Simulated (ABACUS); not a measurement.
**TmGa3Hg3As2N4 in ABACUS: the effect of functional**

Crystal: TmGa3Hg3As2N4.

```
CELL_PARAMETERS angstrom
3.36294 0.00346 0.02977
-0.03551 8.24073 0.05764
-0.39593 -2.75500 9.58632
ATOMIC_POSITIONS crystal
Tm 0.29569 0.82459 0.68871
Ga 0.28265 0.21088 0.55780
Ga 0.77338 0.85541 0.45033
Ga 0.77789 0.45782 0.49454
Hg 0.61098 0.75306 0.19135
Hg 0.27787 0.25455 0.19021
Hg 0.80920 0.40538 0.86598
As 0.29669 0.15454 0.92940
As 0.32387 0.68842 0.93740
N 0.79019 0.31802 0.62838
N 0.78462 0.69664 0.57457
N 0.27821 0.97297 0.52953
N 0.26913 0.35128 0.40607
```

The cell was built by a generator and needn't be a form met in nature.

Alike in all runs:

```yaml
Program: ABACUS 3.10.1
Task: single point
Potentials_or_basis: PseudoDojo NC SR 0.4.1 PBE standard, lanthanides 3+ (f in core)
Cutoff: 1361 eV
Density_cutoff: 5442 eV
Basis: DZP LCAO (the cutoffs set its grid)
k_mesh: 6 × 3 × 2
Occupations: fermi-dirac, width 0.05 eV
Spin: no spin polarisation
```

```tsv
functional	largest force (eV/Å)
LDA	0.34
PBE	?
PBEsol	0.26
revPBE	0.26
WC	0.25
```

Question: What does the run with functional PBE give?

Answer: Largest force 0.24 eV/Å.

Caveats: the atomic orbitals were generated for these runs and aren't a published set; the run has no spin polarisation; the potentials were made for another functional, which shifts forces and pressure (some runs).

Wall times with 13 atoms in the input: revPBE band structure, 31 s; LDA band structure, 31 s; PBEsol band structure, 31 s; PBE band structure, 32 s; WC band structure, 32 s. They ran on 8 MPI ranks of Intel Xeon 6975P-C (Granite Rapids). Launch command: `OMP_NUM_THREADS=1 mpirun -np 8 abacus > log`. Each time covers all that its run computed. The hosts were shared with other jobs.
